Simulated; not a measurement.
# CH5BClN: molecular dynamics, part 2 of 2

Aim: follow the molecule's vibrations and see whether its bonds hold. The start is relaxed first. Runs: 250 steps of 0.25 fs at constant energy, with velocities drawn for 300 K; 250 steps of 0.5 fs under a Langevin thermostat at 500 K. SMILES of the start: CB(N)Cl.

RKS CAM-B3LYP-D4/6-31G. The steps go on from the part before.

**10. The output, continued: dynamics from the start**

The log, continued, cut to the lines that bear on the results:

```text
md step   173: t =    86.50 fs  T =   430.9 K  F+E_penalty+E_count = -15806.73532042 eV  E_kin = 0.501254 eV  (24 SCF iters, 3 dispersion substeps)
[...]
md step   192: t =    96.00 fs  T =   478.5 K  F+E_penalty+E_count = -15806.93882793 eV  E_kin = 0.556693 eV  (24 SCF iters, 3 dispersion substeps)
[...]
md step   211: t =   105.50 fs  T =   585.8 K  F+E_penalty+E_count = -15806.86448692 eV  E_kin = 0.681473 eV  (25 SCF iters, 3 dispersion substeps)
[...]
md step   230: t =   115.00 fs  T =   565.6 K  F+E_penalty+E_count = -15806.98661664 eV  E_kin = 0.657985 eV  (24 SCF iters, 3 dispersion substeps)
[...]
md step   249: t =   124.50 fs  T =   401.8 K  F+E_penalty+E_count = -15806.79651146 eV  E_kin = 0.467418 eV  (24 SCF iters, 3 dispersion substeps)
[...]
md step   250: t =   125.00 fs  T =   781.3 K  F+E_penalty+E_count = -15806.81203947 eV  E_kin = 0.908955 eV  (24 SCF iters, 3 dispersion substeps)
Total energy: -15806.81213789 eV, -580.8896318253 hartree
Atom 0 at     0.102998    -0.083200     0.025165 Å, force    -0.381046     0.528915     1.608695 eV/Å
Atom 1 at     0.048925     0.141006     1.436250 Å, force     0.897755    -0.145568    -0.933827 eV/Å
Atom 2 at    -0.743480     0.280782     2.000018 Å, force    -2.175413    -0.155466    -0.188966 eV/Å
Atom 3 at     0.769630     0.212573     2.134697 Å, force     1.386766    -0.002848    -0.878342 eV/Å
Atom 4 at     1.309183    -0.114633    -0.968430 Å, force    -0.518752     1.130855    -0.505131 eV/Å
Atom 5 at     1.491623    -1.150226    -1.149249 Å, force     0.504990    -1.041542    -0.378678 eV/Å
Atom 6 at     0.937984     0.307761    -1.921450 Å, force     0.063842    -0.287433     0.192530 eV/Å
Atom 7 at     2.257044     0.415014    -0.801389 Å, force    -0.289070    -0.226912     0.701735 eV/Å
Atom 8 at    -1.571149    -0.447990    -0.778284 Å, force     0.510927     0.199999     0.381984 eV/Å
Dipole moment:     0.501850     0.150161     0.541455 e Å
```

It took 10 min on 1 thread of Arm Neoverse V1, shared host; peak memory 0.12 GiB.

**11. What the atoms did**

One step in 18; energies are changes from step 0:

| time (fs) | T (K) | potential energy change (meV/atom) |
| --- | --- | --- |
| 0.0 | 444 | 0.0 |
| 9.0 | 567 | 11.6 |
| 18.0 | 485 | 30.8 |
| 27.0 | 449 | 29.3 |
| 36.0 | 558 | 55.3 |
| 45.0 | 360 | 43.0 |
| 54.0 | 455 | 32.9 |
| 63.0 | 686 | 57.2 |
| 72.0 | 707 | 41.7 |
| 81.0 | 558 | 56.9 |
| 90.0 | 573 | 40.2 |
| 99.0 | 325 | 47.8 |
| 108.0 | 510 | 29.4 |
| 117.0 | 413 | 43.5 |
| 125.0 | 781 | 53.0 |

time (fs), T (K) and a bar:
```
      0.0        444 #########
      5.5        420 ########
     11.0        439 #########
     16.5        772 ########################
     21.5        435 #########
     27.0        449 #########
     32.5        742 #######################
     38.0        507 ############
     43.5        411 #######
     49.0        484 ###########
     54.5        500 ############
     60.0        511 ############
     65.0        476 ##########
     70.5        429 ########
     76.0        893 ##############################
     81.5        549 ##############
     87.0        362 #####
     92.5        346 ####
     98.0        462 ##########
    103.5        477 ###########
    108.5        494 ###########
    114.0        252 
    119.5        421 ########
    125.0        781 #########################
```

**12. Snapshots as a file**

Positions (Å) and forces (eV/Å):

```xyz
9
time_fs=15.5 T=381 dE=0.1736
B     0.052   -0.016    0.040    0.067   -0.754    0.071
N     0.007    0.109    1.435    1.474    0.221   -0.749
H    -0.801    0.021    1.997   -0.990   -0.077    0.385
H     0.862    0.260    1.967   -0.278    0.003   -0.237
C     1.360    0.015   -0.826    0.265    0.922   -0.401
H     1.672   -0.871   -1.345   -0.431   -1.315    0.092
H     1.284    0.677   -1.714   -0.100    0.368    0.734
H     2.247    0.267   -0.236   -0.042    0.468    0.061
Cl   -1.543   -0.427   -0.797    0.034    0.165    0.043
9
time_fs=31.0 T=361 dE=0.2095
B     0.030   -0.059    0.086    0.483    0.245   -0.488
N    -0.005    0.140    1.486    2.131   -0.046   -2.433
H    -0.824   -0.011    1.984   -1.536   -0.113    1.371
H     0.863    0.358    1.980   -0.729   -0.123   -0.039
C     1.341    0.034   -0.835   -1.303    0.124    1.518
H     1.608   -0.924   -1.231    0.061   -0.820   -0.436
H     1.288    0.744   -1.642   -0.304    0.334   -0.428
H     2.123    0.333   -0.178    1.196    0.394    0.502
Cl   -1.534   -0.448   -0.831    0.001    0.006    0.434
9
time_fs=47.0 T=458 dE=0.2485
B     0.048   -0.113    0.085   -0.709    0.929    0.561
N     0.023    0.130    1.503    2.113   -0.253   -2.968
H    -0.782    0.031    2.050   -1.153   -0.055    1.027
H     0.911    0.400    1.947   -0.949   -0.254   -0.044
C     1.313    0.037   -0.835   -0.405   -0.047   -0.335
H     1.538   -0.942   -1.285    0.400   -0.025    0.438
H     1.202    0.665   -1.746   -0.377    0.007    0.750
H     2.127    0.447   -0.239    0.496   -0.263   -0.154
Cl   -1.576   -0.446   -0.833    0.586   -0.038    0.726
9
time_fs=62.5 T=412 dE=0.5458
B     0.059   -0.080    0.093   -0.193    0.160   -0.111
N     0.029    0.128    1.512   -1.128   -0.796   -2.782
H    -0.889   -0.059    1.931    0.990    0.453    0.500
H     0.849    0.408    2.023   -0.268   -0.089    0.382
C     1.297   -0.033   -0.882    3.434   -0.934    1.050
H     1.693   -1.080   -1.233   -1.046    1.489    0.910
H     1.266    0.505   -1.823   -0.803    0.386   -0.128
H     2.251    0.425   -0.346   -1.800   -0.831   -0.763
Cl   -1.593   -0.459   -0.830    0.815    0.163    0.941
9
time_fs=78.0 T=301 dE=0.6204
B     0.129   -0.112    0.063   -3.021    0.449    0.829
N     0.014    0.103    1.473    1.154    0.312   -1.032
H    -0.824    0.151    2.030   -0.485   -0.376   -0.568
H     0.798    0.411    2.046    0.132   -0.239   -0.490
C     1.276   -0.046   -0.933    4.023    2.143   -0.413
H     1.627   -1.042   -1.206   -0.083   -0.269   -0.075
H     1.274    0.556   -1.922   -1.071   -1.002    1.597
H     2.220    0.469   -0.431   -1.593   -1.120   -0.575
Cl   -1.592   -0.471   -0.806    0.944    0.102    0.726
9
time_fs=94.0 T=386 dE=0.3744
B     0.114   -0.092    0.015   -1.536   -0.132    1.196
N     0.012    0.092    1.440    2.949    0.337   -2.409
H    -0.827    0.157    1.917   -2.171   -0.147    0.786
H     0.798    0.371    2.033   -0.177   -0.321   -0.596
C     1.302   -0.071   -0.978    0.089    0.835   -1.685
H     1.706   -1.028   -1.267   -0.111   -0.919    0.249
H     1.084    0.381   -1.996   -0.483   -0.357    1.189
H     2.154    0.492   -0.674    0.823    0.584    0.850
Cl   -1.580   -0.443   -0.800    0.619    0.119    0.420
9
time_fs=109.5 T=470 dE=0.3094
B     0.076   -0.070    0.033    0.351   -0.270   -0.457
N     0.011    0.135    1.409    0.653   -0.258   -2.301
H    -0.846    0.243    1.833   -2.398    0.070    1.227
H     0.765    0.216    2.024    1.550    0.235    0.729
C     1.324   -0.099   -0.946   -2.285   -0.781   -1.530
H     1.590   -1.139   -1.202   -0.227    0.080    0.114
H     0.941    0.335   -1.928    0.676   -0.338    1.054
H     2.226    0.365   -0.679    1.195    1.017    0.743
Cl   -1.576   -0.445   -0.817    0.486    0.246    0.420
9
time_fs=125.0 T=781 dE=0.4766
B     0.103   -0.083    0.025   -0.381    0.529    1.609
N     0.049    0.141    1.436    0.898   -0.146   -0.934
H    -0.744    0.281    2.000   -2.175   -0.155   -0.189
H     0.770    0.213    2.135    1.387   -0.003   -0.878
C     1.309   -0.115   -0.968   -0.519    1.131   -0.505
H     1.492   -1.150   -1.149    0.505   -1.042   -0.379
H     0.938    0.308   -1.921    0.064   -0.287    0.193
H     2.257    0.415   -0.801   -0.289   -0.227    0.702
Cl   -1.571   -0.448   -0.778    0.511    0.200    0.382
```

Reading of run 2. Against a set 500 K the second half averages 503 K with a spread of 140 K. A friction of 1 per fs wipes out velocities within 1 fs: the temperature is held, but the motion is overdamped and says nothing of rates. The bonds all hold.

**13. Summary of results**

The summary covers parts 1 to 2.

```
                                 quantity                                    value
                  relaxation of the start                  7 moves, 0.714 eV lower
                            run 1: length                     250 steps of 0.25 fs
  run 1: temperature, first and last step                            300 and 142 K
          run 1: temperature, second half            mean 158 K, from 125 to 234 K
     run 1: potential energy, second half  +14 meV/atom from this run's first step
run 1: largest change of the total energy                            0.03 meV/atom
            run 1: bonds formed or broken                                        0
                            run 2: length                      250 steps of 0.5 fs
  run 2: temperature, first and last step                            444 and 781 K
          run 2: temperature, second half            mean 503 K, from 206 to 956 K
     run 2: potential energy, second half  +47 meV/atom from this run's first step
            run 2: bonds formed or broken                                        0
```

**Reading.** Mean temperatures of the second halves: 158 K, 503 K. No bond formed or broke in any run. Averages from a run of 125 fs with 9 atoms are rough. The nuclei move classically, without zero-point motion, which matters most for hydrogen. In so small a basis the energies are only a sketch.
